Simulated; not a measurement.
**Ga3FeO6: properties of a relaxed candidate**

The task, for Ga3FeO6: see whether it has a gap, which orbitals make up the states near it and how charge is shared and tighten the relaxation.

Program: an electronic-structure code. Level of theory: DFT PBE, scalar-relativistic, plane waves, PAW. These are calculated values, not measurements.

### Step 1. The system as given

The structure is trigonal, space group R3 (No. 146). The conventional cell has a = 5.076 Å, b = 5.076 Å, c = 13.691 Å, α = 90.00°, β = 90.00°, γ = 120.00°. Ga (site symmetry 3) is surrounded by 6 O at 1.96 to 2.08 Å. Around Ga (site symmetry 3) lie 6 O at 1.95 to 2.12 Å. Ga (site symmetry 3) is surrounded by 6 O at 1.95 to 2.11 Å. Fe (site symmetry 3) has 6 O at 1.95 to 2.18 Å as nearest neighbours. Around O (site symmetry 1) lie 3 Ga at 1.95 to 2.08 Å and 1 Fe at 2.18 Å. Around O (site symmetry 1) lie 1 Fe at 1.95 Å and 3 Ga at 1.96 to 2.12 Å.

As a file:

```cif
data_structure
_symmetry_space_group_name_H-M 'P 1'
_symmetry_Int_Tables_number 1
_cell_length_a 5.4237
_cell_length_b 5.4237
_cell_length_c 5.4237
_cell_angle_alpha 55.808
_cell_angle_beta 55.808
_cell_angle_gamma 55.808
_cell_volume 101.85
loop_
_atom_site_label
_atom_site_type_symbol
_atom_site_fract_x
_atom_site_fract_y
_atom_site_fract_z
_atom_site_occupancy
Ga1 Ga 0.64715 0.64715 0.64715 1
Ga2 Ga 0.14267 0.14267 0.14267 1
Ga3 Ga 0.35525 0.35525 0.35525 1
Fe1 Fe 0.86008 0.86008 0.86008 1
O1 O 0.74933 0.05414 0.44185 1
O2 O 0.05414 0.44185 0.74933 1
O3 O 0.44185 0.74933 0.05414 1
O4 O 0.25486 0.94517 0.54942 1
O5 O 0.94517 0.54942 0.25486 1
O6 O 0.54942 0.25486 0.94517 1
```

The cell was relaxed beforehand at this level, from a generated guess; it needn't be the stable form of this composition. At a tolerance of 0.02 Å it has space group R3 (No. 146); it has 10.18 Å³/atom, an uncorrected energy of -1.61 eV/atom over the elements.

### Step 2. Bands, states and charges

Contents of input.yaml:

```yaml
crystal:
  lattice:
    - [2.5382237774, 1.4654441812, 4.563570057]
    - [-2.5382237774, 1.4654441812, 4.563570057]
    - [0.0, -2.9308883623, 4.563570057]
  atoms:
    - { symbol: Ga, position: [0.6471531017, 0.6471531017, 0.6471531017] }
    - { symbol: Ga, position: [0.1426660108, 0.1426660108, 0.1426660108] }
    - { symbol: Ga, position: [0.3552456001, 0.3552456001, 0.3552456001] }
    - { symbol: Fe, position: [0.8600824496, 0.8600824496, 0.8600824496], spin: 4.1 }
    - { symbol: O, position: [0.7493297121, 0.0541422823, 0.4418524998] }
    - { symbol: O, position: [0.0541422823, 0.4418524998, 0.7493297121] }
    - { symbol: O, position: [0.4418524998, 0.7493297121, 0.0541422823] }
    - { symbol: O, position: [0.2548571987, 0.9451681202, 0.5494173516], spin: 0.18 }
    - { symbol: O, position: [0.9451681202, 0.5494173516, 0.2548571987], spin: 0.18 }
    - { symbol: O, position: [0.5494173516, 0.2548571987, 0.9451681202], spin: 0.18 }
basis:
  ecutwfc: 420
kpoints:
  mp_grid: { grid: [6, 6, 6] }
  band_path:
    path:
      - [[0.0, 0.0, 0.0], [-0.5, -0.5, -0.5], [-0.5, -0.23541115, -0.76458885]]
      - [[-0.23541115, 0.23541115, -0.5], [0.0, 0.0, -0.5], [0.0, 0.0, 0.0], [0.0, 0.36770558, -0.36770558]]
      - [[-0.36770558, 0.0, -0.63229442], [-0.5, 0.0, -0.5], [0.0, 0.0, 0.0]]
    npoints: 14
hamiltonian:
  xc: pbe
scf:
  occupations: { method: gaussian, width: 0.02 }
  n_extra_bands: 25
output:
  forces: true
  stress: true
  eigenvalues: true
  populations: true
  dos: { projected: true, de: 0.02, nscf_kmesh: { grid: [9, 9, 9] } }
  bader: true
  write_density: true
  write_potential: true
  elf: true
  volumetric_format: npy
magnetization:
  spin_polarized: true
checkpoint:
  read: start.run
  write: ck
  compress: false
  write_wavefunctions: false
  write_every: 100000
```

Started as:

```
$ dft run input.yaml --threads 4 --pin off --max-ram 8192MiB --backend cpu --events-out ev --progress --plain --runs-dir out
```

The log of the run:

```text
Warning: RAYON_NUM_THREADS=4 ignored (pool sized by the plan → 4); use --threads N
scf.n_extra_bands = 25 over 46 filled bands (N_el = 91.0): the run solves 71 bands
Engine: dft, aarch64-unknown-linux-gnu
Pseudopotentials: kind: paw
Pseudopotential: Ga, paw, valence charge 13, recommended cutoff 420 eV (normal), Ga.paw
Pseudopotential: Fe, paw, valence charge 16, recommended cutoff 420 eV (normal), Fe.paw
Pseudopotential: O, paw, valence charge 6, recommended cutoff 420 eV (normal), O.paw
Functional definition: PBE
  parameter kappa = 0.804
  parameter beta = 0.06672455060314922
  exchange = pbe_x(kappa = kappa, mu = beta*pi^2/3)
  correlation = pbe_c(beta = beta)
Crystal: 10 atoms, lattice volume = 101.849 Å³
Basis set: ecut = 420 eV, 1971 PW (Γ), exchange–correlation on 80×80×80 points (8 copies of the dense FFT grid, shifted against one another)
Bands: 71, of which v1, the nominal top of the filled ones, is band 46 counted from 1 (45 counted from 0)
Symmetry: 3 space group operations
Space group: R3 (ITA 146), of the structure as read, at distance tolerance 4.7e-5 Å
Magnetic group: BNS 146.10 (UNI 1240), of the structure as read, at distance tolerance 4.7e-5 Å
k-points: 40 of 216 (time reversal used)
Non-local potential: Ga, projectors of the file, l = 0: 2, l = 1: 2, l = 2: 3, l = 3: 1
Non-local potential: Fe, projectors of the file, l = 0: 3, l = 1: 2, l = 2: 3, l = 3: 1
Non-local potential: O, projectors of the file, l = 0: 2, l = 1: 2, l = 2: 1
PAW form: soft (Blöchl's): semilocal exchange-correlation on the pseudo side does not see the compensation charge
PAW one-centre angular grid: Ga, 590 points (default); XC on 64 Gauss nodes
PAW one-centre angular grid: Fe, 590 points (default); XC on 64 Gauss nodes
PAW one-centre angular grid: O, 110 points (default); XC on 64 Gauss nodes
Initial density: read from a saved state, or passed on in memory by an earlier SCF of this step, an earlier step, the calling program or the single point that the run made first
Starting moments: Σ|m| = 4.64 μB on 4 of 10 sites; this step starts from the density that it was given
Initial wavefunctions: pseudopotential atomic-orbital guess
Functional: x = pbe(κ = 0.804, μ = 0.2195149727645171), c = pbe(β = 0.06672455060314922)
iter 1 solved again at ethr=2.80e-8 eV; its pass at ethr=3.10e-3 eV (dr2=2.55e-5 eV) is discarded
SCF iter   1: F=—  HF=-19235.503923 eV  |F-HF|=—  |Δ(HF+E_count)|=         —  Δρ=5.29e-7 (↑2.52e-7 ↓5.29e-7)  dr2=3.06e-10  dr2_m=6.22e-11  M=5.000 μB ∫|m|=5.021 μB  β_m=0.30  ethr=2.80e-8  ⟨swp⟩=3.4  Hψ=39660  notcnv=0
eigensolver tolerance schedule: the retry pair's looser diagonalisation over-reported the residual by 83441.21 of it (diagonalisation noise at 3.08 of the residual, at the tolerance the schedule requests for it); recorded, not acted on — ethr = c·dr2/N_el stays at c = 1.0e-1
preconditioner: auto → Resta (q_TF=auto, 2.678 Å⁻¹)  ε∞=3.8  [insulator: Δε(μ)=0.735 eV  Ē_g=20.041 eV  σ=0.020 eV  W_gap=1.00  n_scr=26 (ndim 8)  ℏωp=33.5 eV  f_vac=0.020  D(μ)=0.00/eV (n_scr^D=0)  ε∞_Penn≈3.8]
spin=Collinear: Resta preconditioning applied to the charge; magnetization (m = ρ↑ − ρ↓) channel mixes plain (no charge-response kernel on spin).
SCF iter   2: F=-19235.503923 eV  HF=-19235.503923 eV  |F-HF|=2.44e-10  |Δ(HF+E_count)|=   2.09e-8  Δρ=4.18e-7 (↑1.15e-7 ↓4.18e-7)  dr2=2.58e-10  dr2_m=2.90e-11  M=5.000 μB ∫|m|=5.021 μB  ethr=1.00e-12  ⟨swp⟩=8.8  Hψ=29427  notcnv=0
SCF 1 converged in 2 iterations: F = -19235.503923 eV  dr2 = 2.58e-10
NSCF: frozen V_eff on 101 k-points
NSCF: frozen V_eff on 125 k-points
SCF converged after 2 iterations
Magnetization: 5.0000 μB (48.0000 up, 43.0000 down)
Absolute magnetization: 5.0207 μB (∫|ρ↑−ρ↓|, with the PAW one-centre terms)
Spin contamination: 0.0046 ħ² per cell (⟨S²⟩ above its minimum at these occupations)
Per-site moments (μB) at R_I (Å): [(0.007744308186148716, 0.8104271906398873), (0.0032594528978180334, 0.8040578549345847), (0.010787766462263848, 0.8040164143068637), (3.7282515957270492, 0.8060357698757887), (0.08953835369226187, 0.8040164143068639), (0.08953835369226158, 0.8040164143068639), (0.08953835369226176, 0.8040164143068637), (0.16052343740674246, 0.8060357698757887), (0.16052343740674266, 0.8060357698757891), (0.16052343740674238, 0.8060357698757891)]
Free energy (F): -19235.503923 eV
Harris-Foulkes:  -19235.503923 eV  (|F-HF|=2.44e-10)
Internal energy: -19235.503923 eV  (E = F + TS)
E sigma→0 (E₀):  -19235.503923 eV
Fermi energy:    10.247414 eV
--- Per-component energies (eV) ---
  E_band       = -374.829738
  E_kinetic    = 1734.398264
  E_local      = -9597.385235  (includes V_loc(G=0)·N_el)
  E_nonlocal   = 1815.549896
  E_hartree    = 4175.563234
  E_xc         = -757.822315
  E_vxc        = -879.116695  (∫ρ·V_xc dr)
  E_paw        = -8313.481184  (= ΣΔE_a)
  E_vpaw       = -1799.418328  (= ΣTr[D̂ρ^β])
  E_aug_tail   = 0.015510  (compensation charges beyond the density's cutoff)
  E_ewald      = -8292.342095
  E_smearing   = -0.000000  (= −TS)
  E_closure    = -0.000000  (closes the sum)
  Σ components = -19235.503923   (vs F -19235.503923, Δ=0.00e0)
--- Forces (eV/Å), atoms counted from 1 ---
  atom   1  Ga    -0.00000000     0.00000000     0.00272624
  atom   2  Ga     0.00000000     0.00000000     0.00225031
  atom   3  Ga     0.00000000     0.00000000     0.00022360
  atom   4  Fe     0.00000000    -0.00000000    -0.00155473
  atom   5  O      0.00057436    -0.00070047     0.00008917
  atom   6  O     -0.00089380    -0.00014717     0.00008917
  atom   7  O      0.00031944     0.00084764     0.00008917
  atom   8  O     -0.00002362     0.00031179    -0.00130440
  atom   9  O      0.00028183    -0.00013544    -0.00130440
  atom  10  O     -0.00025821    -0.00017635    -0.00130440
  max |Σ_I F_I| component: 2.99e-7 eV/Å
--- Stress (GPa, compression-positive) ---
       -0.008715       0.000000       0.000000
       -0.000000      -0.008715       0.000000
        0.000000       0.000000      -0.000981
  P = ⅓ Tr σ = -0.0061 GPa (-0.061 kbar)
--- Band table (eV; the first three rows and the last of 80) ---
  k-point 0 ↑: bands = ["-80.6023", "-46.6108", "-46.5790", "-46.5790", "-9.8011", "-8.0644", "-8.0644", "-8.0315", "-7.9997", "-7.9997", "-3.9722", "-3.9722", "-3.8282", "-3.8278", "-3.8278", "-3.7819", "-3.7279", "-3.7279", "-3.7089", "-3.7089", "-3.6387", "-3.5961", "-3.5961", "-3.0723", "-3.0723", "1.7481", "2.9720", "3.6594", "3.6594", "4.6045", "4.6452", "4.6452", "5.2349", "5.3035", "5.3035", "5.7911", "6.5527", "6.7299", "6.7299", "7.9132", "7.9132", "8.3718", "8.3718", "8.5093", "8.5093", "8.5863", "9.8109", "9.8109", "11.6249", "15.4373", "16.1420", "17.9151", "18.8735", "18.8735", "19.0381", "20.1118", "20.2371", "20.2371", "21.3094", "21.6039", "21.6039", "22.7421", "22.7845", "22.7845", "25.3818", "25.4003", "25.4003", "27.2672", "28.0752", "28.6453", "28.6453"]
  k-point 1 ↑: bands = ["-80.6023", "-46.6108", "-46.5790", "-46.5790", "-9.6894", "-8.1659", "-8.0767", "-8.0588", "-8.0146", "-7.9952", "-3.9613", "-3.9535", "-3.8482", "-3.8282", "-3.8097", "-3.7767", "-3.7468", "-3.7377", "-3.7124", "-3.6896", "-3.6362", "-3.6134", "-3.5637", "-3.1500", "-3.0939", "1.8662", "2.8619", "3.4350", "3.9795", "4.2931", "4.5641", "4.8344", "5.3023", "5.4527", "5.7029", "6.2418", "6.5411", "6.7505", "6.8108", "7.4277", "7.7692", "8.0641", "8.1992", "8.3666", "8.4756", "8.6490", "9.6468", "9.7848", "12.3694", "15.4220", "16.2520", "17.6023", "18.2050", "18.9677", "19.4991", "19.8460", "20.5258", "20.6883", "21.1218", "21.5364", "21.7221", "22.5285", "22.7943", "22.9257", "24.5319", "25.2824", "25.9409", "26.6891", "27.3622", "27.7073", "28.1315"]
  k-point 2 ↑: bands = ["-80.6023", "-46.6108", "-46.5790", "-46.5790", "-9.3792", "-8.4852", "-8.1091", "-8.0731", "-8.0342", "-8.0020", "-3.9366", "-3.9128", "-3.8495", "-3.8343", "-3.8069", "-3.7812", "-3.7675", "-3.7494", "-3.7163", "-3.6838", "-3.6451", "-3.5921", "-3.4992", "-3.2884", "-3.1770", "2.1452", "2.7738", "3.2111", "4.0760", "4.4321", "4.6648", "4.9208", "5.4324", "5.6700", "6.0368", "6.3158", "6.6230", "6.7999", "6.9964", "7.2146", "7.4248", "7.8392", "7.9972", "8.1342", "8.3297", "8.6007", "9.4474", "9.7051", "13.6858", "15.2706", "15.8233", "17.4935", "18.0247", "18.5669", "19.6058", "20.2660", "20.4357", "20.7823", "21.1368", "21.4938", "21.9538", "22.3741", "22.7715", "23.4148", "24.0747", "24.8873", "25.0630", "25.8660", "26.5011", "27.1687", "27.8661"]
  k-point 39 ↓: bands = ["-75.8312", "-41.9601", "-41.9209", "-41.9209", "-8.9221", "-8.6984", "-7.9073", "-7.9073", "-7.7456", "-7.7456", "-3.9245", "-3.9245", "-3.9095", "-3.8170", "-3.8170", "-3.7393", "-3.7206", "-3.7206", "-3.6880", "-3.6880", "-3.5977", "-3.5266", "-3.5266", "-3.1829", "-3.1829", "2.8405", "3.3427", "4.4517", "4.6980", "4.6980", "5.3393", "5.3393", "5.4673", "6.5630", "6.7956", "6.7956", "6.8777", "7.3994", "7.3994", "8.0052", "8.0052", "8.5690", "8.5690", "10.6149", "11.0516", "11.0516", "12.2286", "12.2286", "14.4678", "15.0059", "16.4241", "17.4537", "18.5365", "20.1322", "20.1322", "20.4713", "20.4713", "21.1144", "21.4792", "21.4792", "21.8733", "23.0549", "23.1133", "23.1133", "23.8258", "25.1003", "25.9395", "25.9395", "26.9270", "26.9270", "29.5318"]
--- Löwdin populations: 10 sites ---
  site symbol       q [e]    m [muB]
     0     Ga     12.0522     0.0087
     1     Ga     12.0641     0.0050
     2     Ga     12.0073     0.0155
     3     Fe     14.4181     3.9489
     4      O      6.6866     0.1135
     5      O      6.6866     0.1135
     6      O      6.6866     0.1135
     7      O      6.6908     0.2194
     8      O      6.6908     0.2194
     9      O      6.6908     0.2194
  spilling = 0.003584 (of n_electrons = 91.000000)
--- Bader charges: 10 sites ---
  site symbol  charge [e]  shift [e]    m [muB]
     0     Ga      1.8934     0.0102     0.0153
     1     Ga      1.8907     0.0097     0.0065
     2     Ga      1.8873     0.0101     0.0234
     3     Fe      1.7309     0.0002     4.0578
     4      O     -1.2454     0.0055     0.1050
     5      O     -1.2454     0.0055     0.1050
     6      O     -1.2454     0.0055     0.1050
     7      O     -1.2220     0.0046     0.1939
     8      O     -1.2220     0.0046     0.1939
     9      O     -1.2220     0.0046     0.1939
  estimated error of the sums over rays = 3.9e-4 e
```

Wall time 2.1 min (4 threads of Arm Neoverse V1, shared host); peak memory 1.1 GiB.

start.run is the saved state of the run that this one goes on from.

Per atom:

```tsv
atom	moment in the atom's sphere (μB)	Löwdin electrons	Bader charge (e)	Bader volume (Å³)
Ga1	0.01	12.05	+1.89	7.7
Ga2	0.00	12.06	+1.89	7.8
Ga3	0.01	12.01	+1.89	7.7
Fe4	3.73	14.42	+1.73	8.4
O5	0.09	6.69	-1.25	11.8
O6	0.09	6.69	-1.25	11.8
O7	0.09	6.69	-1.25	11.8
O8	0.16	6.69	-1.22	11.7
O9	0.16	6.69	-1.22	11.7
O10	0.16	6.69	-1.22	11.7
```

The Löwdin counts miss 0.33 of the 91 electrons, which the atomic orbitals do not span, so they are no charges.

bands.tsv at the labelled points (eV, zero at the valence-band top; the bands nearest the gap):

```
point  band 46 up  band 43 dn  band 47 up  band 48 up  band 44 dn  band 45 dn  band 46 dn  band 47 dn
    Γ       -1.29       -1.28       -0.07       -0.07        0.94        1.15        1.15        1.94
    T       -1.45       -1.31       -0.22       -0.22        0.73        1.17        1.17        2.35
   H2       -1.44       -1.44       -0.36       -0.25        0.88        0.98        1.09        2.22
   H0       -1.44       -1.44       -0.36       -0.25        0.88        0.98        1.09        2.22
    L       -1.34       -1.37       -0.51       -0.21        0.86        1.03        1.05        2.17
    Γ       -1.29       -1.28       -0.07       -0.07        0.94        1.15        1.15        1.94
   S0       -1.47       -1.37       -0.33       -0.21        0.84        0.96        1.10        2.22
   S2       -1.47       -1.37       -0.33       -0.21        0.84        0.96        1.10        2.22
    F       -1.41       -1.39       -0.38       -0.20        0.82        1.00        1.13        2.15
    Γ       -1.29       -1.28       -0.07       -0.07        0.94        1.15        1.15        1.94
```

Highest filled and lowest empty level along the path:

```
distance (1/Å)  highest filled (eV)  lowest empty (eV)
          0.00                -0.07               0.94
          0.20                 0.00               0.86
          0.39                -0.05               0.78
          0.59                -0.17               0.74
          0.78                -0.23               0.76
          0.97                -0.25               0.86
          1.16                -0.26               0.94
          1.34                -0.25               0.88
          1.47                -0.22               0.85
          1.63                -0.18               0.84
          1.80                -0.20               0.86
          1.98                -0.21               0.87
          2.19                -0.17               0.94
          2.41                -0.10               0.96
          2.62                -0.06               0.94
          2.87                -0.09               0.97
          3.13                -0.14               0.95
          3.39                -0.20               0.85
          3.59                -0.21               0.84
          3.68                -0.20               0.83
          3.77                -0.20               0.83
          3.87                -0.20               0.82
          4.04                -0.19               0.83
          4.28                -0.13               0.92
          4.52                -0.06               0.94
          4.76                -0.07               0.94
```

States per cell in windows of 1 eV, from dos.tsv and pdos.tsv (zero at the valence-band top):

```csv
from,to,total,Ga 4s,Ga 4p,Fe 3d,O 2p
-8,-7,2.38,0.64,0.08,0.14,1.40
-7,-6,3.26,0.62,0.20,0.21,2.00
-6,-5,4.60,0.13,0.51,0.88,2.86
-5,-4,6.17,0.14,0.53,1.34,3.84
-4,-3,6.86,0.12,0.45,1.41,4.61
-3,-2,7.68,0.05,0.30,0.82,6.22
-2,-1,8.04,0.03,0.11,0.50,7.16
-1,0,1.99,0.01,0.02,0.60,1.28
0,1,1.28,0.03,0.01,1.09,0.12
1,2,1.74,0.01,0.02,1.45,0.24
2,3,2.10,0.06,0.04,1.33,0.54
3,4,0.35,0.13,0.03,0.01,0.10
4,5,1.07,0.44,0.11,0.01,0.32
5,6,3.22,1.57,0.29,0.03,0.97
```

Below -8 eV lie 50 or so more states.

Axes a, b and c in the maps are those of this run's conventional cell (a, b, c = 5.076, 5.076, 13.691 Å).

Density in a lattice plane of the grid's cell (edges 5.08 and 13.69 Å, at 0.001 of the third edge), which holds Ga and Fe and O.

Ten even steps from ' ' (0.02 e/Å³) to '@' (46.67 e/Å³):
```
                
      ..        
@@              
                
            ..  
                
@@              
      ..        
                
                
                
          ..    
@@              
                
    ....        
                
**              
..        ..    
                
                
```
Columns run along the first of these edges and rows up along the second, over one cell in 8 and 20 even steps from the bottom left corner. Atoms in the plane (fractional): Ga at (1.00, 0.35), Ga at (1.00, 0.86), Ga at (1.00, 0.64), Fe at (1.00, 0.14), O at (0.31, 0.25), O at (0.33, 0.92), O at (0.36, 0.58), O at (0.70, 0.75), O at (0.66, 0.08).

ELF in the same plane.

Ten even steps from ' ' (0.01) to '@' (0.85):
```
  --@@%%**      
..::@@##%%    ..
....==**::  ....
....    ..%%@@::
        ++%%****
....    ..%%@@::
....==##::  ....
..::@@**%%    ..
  --@@@@**      
    ..::  ::..  
        **@@@@--
....    %%##@@::
::....  ::**==..
..::@@%%::    ..
  **####**      
::..@@%%..      
@@==    ::##--==
**::    %%##@@::
        **%%@@::
    ..::  ::..  
```
Columns run along the first of these edges and rows up along the second, over one cell in 8 and 20 even steps from the bottom left corner. Atoms in the plane (fractional): Ga at (1.00, 0.35), Ga at (1.00, 0.86), Ga at (1.00, 0.64), Fe at (1.00, 0.14), O at (0.31, 0.25), O at (0.33, 0.92), O at (0.36, 0.58), O at (0.70, 0.75), O at (0.66, 0.08).

Both are smooth fields of the valence electrons: close to the nuclei they are not physical.

Spin density (up less down) in a lattice plane of the grid's cell (edges 5.08 and 13.69 Å, at 0.001 of the third edge), which holds Ga and Fe and O.

Ten even steps from ' ' (0.00 e/Å³) to '@' (8.83 e/Å³):
```
                
                
                
                
                
                
                
                
                
                
                
                
                
                
                
                
@@..          ..
..              
                
                
```
Columns run along the first of these edges and rows up along the second, over one cell in 8 and 20 even steps from the bottom left corner. Atoms in the plane (fractional): Ga at (1.00, 0.35), Ga at (1.00, 0.86), Ga at (1.00, 0.64), Fe at (1.00, 0.14), O at (0.31, 0.25), O at (0.33, 0.92), O at (0.36, 0.58), O at (0.70, 0.75), O at (0.66, 0.08).

The highest ELF values outside the cores: 0.86 in the shell around O, 0.6 Å from O; 0.84 beside O, off the lines to its neighbours, 0.7 Å from O.

[end of part 1 of 2]
